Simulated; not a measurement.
**BeS (honeycomb monolayer type, one sheet): Wannier runs under varied settings**

Which of these Wannier inputs for BeS (honeycomb monolayer type, one sheet) end well? Each is run as it stands.

Method: plane waves, PAW; the settings change from run to run, as each input shows.

1 further run of the same task is left out (it didn't finish).

### Step 1. The structure to begin with

It takes space group P-6m2 (No. 187, hexagonal). Conventional cell: a = 3.449 Å, b = 3.449 Å, c = 24.600 Å, α = 90.00°, β = 90.00°, γ = 120.00°. Be (site symmetry -6m2) has 3 S at 1.99 Å as nearest neighbours. S (site symmetry -6m2) is surrounded by 3 Be at 1.99 Å.

Structure file:

```cif
data_structure
_symmetry_space_group_name_H-M 'P 1'
_symmetry_Int_Tables_number 1
_cell_length_a 3.4487
_cell_length_b 3.4487
_cell_length_c 24.6000
_cell_angle_alpha 90.000
_cell_angle_beta 90.000
_cell_angle_gamma 120.000
_cell_volume 253.39
loop_
_atom_site_label
_atom_site_type_symbol
_atom_site_fract_x
_atom_site_fract_y
_atom_site_fract_z
_atom_site_occupancy
Be1 Be 0.33333 0.66667 0.33333 1
S1 S 0.66667 0.33333 0.33333 1
```

Cell and atoms come from an earlier r2SCAN relaxation. The cell holds one sheet and vacuum, and is periodic in the plane alone; ε, where given, is a mean over the whole height of the cell, so ε₂ and ε₁ − 1 scale inversely with that height and aren't the sheet's own values.

### Step 2. Try 1

input.yaml reads:

```yaml
crystal:
  lattice:
    - [3.4487428909, 0.0, 0.0]
    - [-1.7243714454, 2.9866989546, 0.0]
    - [0.0, 0.0, 24.6]
  atoms:
    - { symbol: Be, position: [0.3333333333, 0.6666666667, 0.3333333333] }
    - { symbol: S, position: [0.6666666667, 0.3333333333, 0.3333333333] }
  periodic: [true, true, false]
kpoints:
  mp_grid: { grid: [6, 6, 1] }
  band_path:
    path:
      - [0, 0, 0]
      - [0.5, 0, 0]
      - [0.3333333333333, 0.3333333333333, 0]
      - [0, 0, 0]
    npoints: 10
hamiltonian:
  xc: pbe
scf:
  occupations: { method: fixed }
  n_extra_bands: 6
output:
  forces: false
  stress: false
  eigenvalues: true
  wannier:
    kmesh: [6, 6, 1]
    projections: [{ species: Be, l: s, shell: 2 }, { species: S, l: p, shell: 3 }]
    minimise: true
    write_hr: true
    conv_tol: 1.0e-08
    max_iter: 3000
    disentanglement: { window: [-16.42, 10.05], frozen_window: [-10.42, -1.15] }
```

The log of the run:

```text
scf.n_extra_bands = 6 over 4 filled bands (N_el = 8.0): the run solves 10 bands
Engine: dft, x86_64-unknown-linux-gnu
Pseudopotentials: kind: paw
Pseudopotential: Be, paw, valence charge 2, recommended cutoff 420 eV (normal), Be.paw
Pseudopotential: S, paw, valence charge 6, recommended cutoff 420 eV (normal), S.paw
Functional definition: PBE
  parameter kappa = 0.804
  parameter beta = 0.06672455060314922
  exchange = pbe_x(kappa = kappa, mu = beta*pi^2/3)
  correlation = pbe_c(beta = beta)
Crystal: 2 atoms, lattice volume = 253.389 Å³
Basis set: ecut = 420 eV, 4919 PW (Γ)
Bands: 10, of which v1, the nominal top of the filled ones, is band 4 counted from 1 (3 counted from 0)
Symmetry: 12 space group operations
Space group: P-6m2 (ITA 187), of the structure as read, at distance tolerance 6.3e-5 Å
k-points: 7 of 36 (time reversal used)
Non-local potential: Be, projectors of the file, l = 0: 2, l = 1: 2, l = 2: 1
Non-local potential: S, projectors of the file, l = 0: 2, l = 1: 2, l = 2: 2
PAW form: soft (Blöchl's): semilocal exchange-correlation on the pseudo side does not see the compensation charge
PAW one-centre angular grid: Be, 110 points (default); XC on 64 Gauss nodes
PAW one-centre angular grid: S, 110 points (default); XC on 64 Gauss nodes
Initial density: superposition of atomic densities (neutral atoms: chi_scale 0, normalization atom), corrected by the library's trained network
Initial wavefunctions: pseudopotential atomic-orbital guess
Functional: x = pbe(κ = 0.804, μ = 0.2195149727645171), c = pbe(β = 0.06672455060314922)
SCF iter   1: F=—  HF=-996.560178 eV  |F-HF|=—  |Δ(HF+E_count)|=         —  Δρ=7.74e-4  dr2=7.14e-3  ethr=1.77e-3  ⟨swp⟩=6.1  Hψ=510  notcnv=0  defer=25
preconditioner: auto → none  [insulator: Δε(μ)=4.431 eV  Ē_g=11.907 eV  n_scr=12 (ndim 8)  ℏωp=6.6 eV  f_vac=0.804  ε∞_Penn≈1.3]
SCF iter   2: F=—  HF=-996.556492 eV  |F-HF|=—  |Δ(HF+E_count)|=   3.69e-3  Δρ=3.61e-4  dr2=8.51e-4  ethr=8.92e-5  ⟨swp⟩=3.3  Hψ=183  notcnv=0  defer=28
SCF iter   3: F=—  HF=-996.556111 eV  |F-HF|=—  |Δ(HF+E_count)|=   3.82e-4  Δρ=8.43e-5  dr2=4.09e-5  ethr=1.06e-5  ⟨swp⟩=3.4  Hψ=102  notcnv=0  defer=28
SCF iter   4: F=—  HF=-996.556160 eV  |F-HF|=—  |Δ(HF+E_count)|=   4.93e-5  Δρ=1.88e-5  dr2=9.24e-7  ethr=5.11e-7  ⟨swp⟩=2.9  Hψ=124  notcnv=0  defer=28
iter 5 did not close the SCF: its close was put off for the readings that it lacked (scf_convergence_deferred on its scf_iter line)
SCF iter   5: F=-996.556166 eV  HF=-996.556166 eV  |F-HF|=9.55e-9  |Δ(HF+E_count)|=   6.19e-6  Δρ=3.67e-6  dr2=4.54e-8  ethr=1.15e-8  ⟨swp⟩=3.0  Hψ=112  notcnv=0  defer=28
SCF iter   6: F=-996.556166 eV  HF=-996.556166 eV  |F-HF|=7.74e-10  |Δ(HF+E_count)|=   2.02e-9  Δρ=8.40e-7  dr2=2.18e-9  ethr=5.67e-10  ⟨swp⟩=26.1  Hψ=923  notcnv=0
SCF 1 converged in 6 iterations: F = -996.556166 eV  dr2 = 2.18e-9
NSCF: frozen V_eff on 31 k-points, pencils in batches of 32, up to order 48
NSCF: frozen V_eff on 10 k-points
the Wannier pass solved 10 of the 36 points of its mesh, and has the states at the others by symmetry: states obtained by the crystal's operations at points that were solved too leave a residual of 1.12e-13 eV (read by the count's bands and the next), within 8.33e-6 eV
NSCF: frozen V_eff on 10 k-points, pencils in batches of 32, up to order 56
the Wannier pass solved 10 of the 36 points of its mesh, and has the states at the others by symmetry: states obtained by the crystal's operations at points that were solved too leave a residual of 1.10e-13 eV (read by the count's bands and the next), within 8.33e-6 eV
NSCF: frozen V_eff on 10 k-points, pencils in batches of 32, up to order 84
the Wannier pass solved 10 of the 36 points of its mesh, and has the states at the others by symmetry: states obtained by the crystal's operations at points that were solved too leave a residual of 1.19e-13 eV (read by the count's bands and the next), within 8.33e-6 eV
NSCF: frozen V_eff on 10 k-points
the Wannier pass solved 10 of the 36 points of its mesh, and has the states at the others by symmetry: states obtained by the crystal's operations at points that were solved too leave a residual of 2.02e-13 eV (read by the count's bands and the next), within 8.33e-6 eV
SCF converged after 6 iterations
Free energy (F): -996.556166 eV
Harris-Foulkes:  -996.556166 eV  (|F-HF|=7.74e-10)
Internal energy: -996.556166 eV  (E = F + TS)
E sigma→0 (E₀):  -996.556166 eV
Fermi energy:    -6.422027 eV
--- Per-component energies (eV) ---
  E_band       = -86.679088
  E_kinetic    = 126.936534
  E_local      = -3226.601402  (includes V_loc(G=0)·N_el)
  E_nonlocal   = 33.037771
  E_hartree    = 1546.955357
  E_xc         = -116.377836
  E_vxc        = -107.473026  (∫ρ·V_xc dr)
  E_paw        = -660.026248  (= ΣΔE_a)
  E_vpaw       = -6.490749  (= ΣTr[D̂ρ^β])
  E_aug_tail   = 0.000001  (compensation charges beyond the density's cutoff)
  E_ewald      = 1299.519657
  E_smearing   = -0.000000  (= −TS)
  E_closure    = 0.000000  (closes the sum)
  Σ components = -996.556166   (vs F -996.556166, Δ=0.00e0)
--- Band table (eV; the first three rows and the last of 7) ---
  k-point 0: bands = ["-18.5965", "-8.4879", "-6.9732", "-6.9732", "-1.4243 (-1.4243°)", "-0.2504 (-0.2613°)", "0.1547", "0.1547", "0.2315", "0.6933"]
  k-point 1: bands = ["-18.3817", "-8.1862", "-8.1636", "-7.4168", "-0.9289 (-0.9289°)", "-0.1091 (-0.1096°)", "0.0980 (0.0931°)", "0.8838", "1.0240", "1.3796"]
  k-point 2: bands = ["-17.8725", "-10.0767", "-8.1009", "-7.3278", "-0.8393", "-0.8393", "0.8394 (0.8392°)", "1.7650 (1.7390°)", "2.3076", "2.6542"]
  k-point 6: bands = ["-17.3973", "-10.2672", "-10.1127", "-6.4220", "-1.8115", "1.6630", "3.0297", "3.2880", "3.4346", "4.5434"]
  ° read free of the cell's end (the report's vacuum.weakly_bound_levels)
```

It took 15 s on 1 × NVIDIA H100 80GB HBM3 with 2 threads of AMD EPYC 7R13 (Zen 3), shared host; peak host memory 1.2 GiB.

Diagnosis: It ended in an error. Some combination of the trial orbitals has almost no weight, at one k point, in the states chosen from the window. Fix: choose trial orbitals that match the bands, or move the windows as the message advises.

### Step 3. Try 2

Edit input.yaml of step 2 so:

```diff
@@ -19,3 +19,3 @@
 hamiltonian:
-  xc: pbe
+  xc: r2scan
 scf:
@@ -34,2 +34,2 @@
     max_iter: 3000
-    disentanglement: { window: [-16.42, 10.05], frozen_window: [-10.42, -1.15] }
+    disentanglement: { window: [-16.69, 10.37], frozen_window: [-13.69, -0.83] }
```

The log of the run:

```text
scf.n_extra_bands = 6 over 4 filled bands (N_el = 8.0): the run solves 10 bands
Engine: dft, x86_64-unknown-linux-gnu
Pseudopotentials: kind: paw
Pseudopotential: Be, paw, valence charge 2, recommended cutoff 500 eV (meta_gga), Be.paw
Pseudopotential: S, paw, valence charge 6, recommended cutoff 500 eV (meta_gga), S.paw
Functional definition: r2SCAN
  parameter k0 = 0.174
  parameter k1 = 0.065
  parameter a1 = 4.9479
  exchange = r2scan_x(k0 = k0, k1 = k1, a1 = a1)
  correlation = r2scan_c
Crystal: 2 atoms, lattice volume = 253.389 Å³
Basis set: ecut = 500 eV, 6461 PW (Γ), exchange–correlation on 108×108×720 points (64 copies of the dense FFT grid, shifted against one another)
Bands: 10, of which v1, the nominal top of the filled ones, is band 4 counted from 1 (3 counted from 0)
Symmetry: 12 space group operations
Space group: P-6m2 (ITA 187), of the structure as read, at distance tolerance 6.3e-5 Å
k-points: 7 of 36 (time reversal used)
Non-local potential: Be, projectors of the file, l = 0: 2, l = 1: 2, l = 2: 1
Non-local potential: S, projectors of the file, l = 0: 2, l = 1: 2, l = 2: 2
PAW form: soft (Blöchl's): semilocal exchange-correlation on the pseudo side does not see the compensation charge
PAW frozen core: Be, regenerated for the run's functional (the file was generated under x = pbe(κ = 0.804, μ = 0.2195149727645171), c = pbe(β = 0.06672455060314922))
PAW frozen core: S, regenerated for the run's functional (the file was generated under x = pbe(κ = 0.804, μ = 0.2195149727645171), c = pbe(β = 0.06672455060314922))
PAW one-centre angular grid: Be, 302 points (default); XC on 255 of its mesh's 2635 points in the sphere
PAW one-centre angular grid: S, 302 points (default); XC on 160 Gauss nodes
Initial density: superposition of atomic densities (neutral atoms: chi_scale 0, normalization atom), corrected by the library's trained network
Initial wavefunctions: pseudopotential atomic-orbital guess
Functional: x = r2scan, c = r2scan; τ floored in thin density (d = 2e-4 eV/Å³)
SCF iter   1: F=—  HF=-1001.056212 eV  |F-HF|=—  |Δ(HF+E_count)|=         —  Δρ=1.70e-3  dr2=1.13e-2  dr2_τ=2.94e-2  ethr=1.77e-3  ⟨swp⟩=6.1  Hψ=512  notcnv=0  defer=24
preconditioner: auto → none  [insulator: Δε(μ)=5.007 eV  Ē_g=12.597 eV  n_scr=12 (ndim 8)  ℏωp=6.6 eV  f_vac=0.804  ε∞_Penn≈1.3]
SCF iter   2: F=—  HF=-1001.111930 eV  |F-HF|=—  |Δ(HF+E_count)|=   5.57e-2  Δρ=1.05e-3  dr2=2.71e-3  dr2_τ=6.60e-5  ethr=1.42e-4  ⟨swp⟩=3.4  Hψ=197  notcnv=0  defer=28
SCF iter   3: F=—  HF=-1001.112417 eV  |F-HF|=—  |Δ(HF+E_count)|=   4.87e-4  Δρ=2.52e-4  dr2=1.75e-4  dr2_τ=2.01e-5  ethr=3.39e-5  ⟨swp⟩=2.9  Hψ=110  notcnv=0  defer=28
SCF iter   4: F=—  HF=-1001.112408 eV  |F-HF|=—  |Δ(HF+E_count)|=   8.74e-6  Δρ=4.05e-5  dr2=3.58e-6  dr2_τ=5.62e-7  ethr=2.19e-6  ⟨swp⟩=2.9  Hψ=112  notcnv=0  defer=28
SCF iter   5: F=—  HF=-1001.112386 eV  |F-HF|=—  |Δ(HF+E_count)|=   2.21e-5  Δρ=1.15e-5  dr2=1.75e-7  dr2_τ=6.76e-9  ethr=4.48e-8  ⟨swp⟩=3.0  Hψ=119  notcnv=0  defer=28
SCF iter   6: F=-1001.112388 eV  HF=-1001.112388 eV  |F-HF|=6.35e-9  |Δ(HF+E_count)|=   1.36e-6  Δρ=1.82e-6  dr2=1.11e-8  dr2_τ=3.48e-10  ethr=1.25e-9  ⟨swp⟩=19.4  Hψ=704  notcnv=0
SCF 1 converged in 6 iterations: F = -1001.112388 eV  dr2 = 1.11e-8
NSCF: frozen V_eff on 31 k-points, pencils in batches of 32, up to order 48
NSCF: frozen V_eff on 10 k-points
the Wannier pass solved 10 of the 36 points of its mesh, and has the states at the others by symmetry: states obtained by the crystal's operations at points that were solved too leave a residual of 3.25e-13 eV (read by the count's bands and the next), within 8.33e-6 eV
NSCF: frozen V_eff on 10 k-points, pencils in batches of 32, up to order 56
the Wannier pass solved 10 of the 36 points of its mesh, and has the states at the others by symmetry: states obtained by the crystal's operations at points that were solved too leave a residual of 4.48e-14 eV (read by the count's bands and the next), within 8.33e-6 eV
NSCF: frozen V_eff on 10 k-points, pencils in batches of 32, up to order 84
the Wannier pass solved 10 of the 36 points of its mesh, and has the states at the others by symmetry: states obtained by the crystal's operations at points that were solved too leave a residual of 1.75e-13 eV (read by the count's bands and the next), within 8.33e-6 eV
NSCF: frozen V_eff on 10 k-points
the Wannier pass solved 10 of the 36 points of its mesh, and has the states at the others by symmetry: states obtained by the crystal's operations at points that were solved too leave a residual of 2.64e-13 eV (read by the count's bands and the next), within 8.33e-6 eV
SCF converged after 6 iterations
Free energy (F): -1001.112388 eV
Harris-Foulkes:  -1001.112388 eV  (|F-HF|=6.35e-9)
Internal energy: -1001.112388 eV  (E = F + TS)
E sigma→0 (E₀):  -1001.112388 eV
Fermi energy:    -6.688890 eV
--- Per-component energies (eV) ---
  E_band       = -90.039589
  E_kinetic    = 126.691606
  E_local      = -3226.028937  (includes V_loc(G=0)·N_el)
  E_nonlocal   = 32.579473
  E_hartree    = 1547.056053
  E_xc         = -110.282915
  E_vxc        = -116.537249  (∫ρ·V_xc dr)
  E_paw        = -670.525532  (= ΣΔE_a)
  E_vpaw       = -6.497195  (= ΣTr[D̂ρ^β])
  E_aug_tail   = 0.000001  (compensation charges beyond the density's cutoff)
  E_vtau       = 5.642293  (kinetic-family band-sum trace: ∫τ·v_τ [+ j·A + Jᵃ·Aᵃ] dr)
  E_ewald      = 1299.519657
  E_core_change = -0.121794  (= ΣΔE_core)
  E_smearing   = -0.000000  (= −TS)
  E_closure    = 0.000000  (closes the sum)
  Σ components = -1001.112388   (vs F -1001.112388, Δ=0.00e0)
--- Band table (eV; the first three rows and the last of 7) ---
  k-point 0: bands = ["-19.4022", "-8.7858", "-7.2268", "-7.2268", "-0.9999 (-1.0000°)", "0.0486 (-0.0157°)", "0.4192", "0.4831", "0.4831", "0.8729"]
  k-point 1: bands = ["-19.1751", "-8.4689", "-8.4510", "-7.6812", "-0.5125 (-0.5126°)", "0.2342 (0.2321°)", "0.4402 (0.4070°)", "0.9900", "1.2108", "1.7635"]
  k-point 2: bands = ["-18.6373", "-10.4344", "-8.3879", "-7.5958", "-0.4841", "-0.4693", "1.2435 (1.2427°)", "2.0283", "2.4079", "2.8674"]
  k-point 6: bands = ["-18.1359", "-10.6179", "-10.4858", "-6.6889", "-1.4409", "1.9645", "3.5573", "3.6865 (3.6865°)", "3.9811", "5.2700"]
  ° read free of the cell's end (the report's vacuum.weakly_bound_levels)
```

Wall time 16 s (1 × NVIDIA H100 80GB HBM3 with 2 threads of AMD EPYC 7R13 (Zen 3), shared host); peak host memory 1.4 GiB.

**Diagnosis.** The run stopped with an error. Some combination of the trial orbitals has almost no weight, at one k point, in the states chosen from the window. Fix: choose trial orbitals that match the bands, or move the windows as the message advises.

(Part 1 of 2 ends here.)
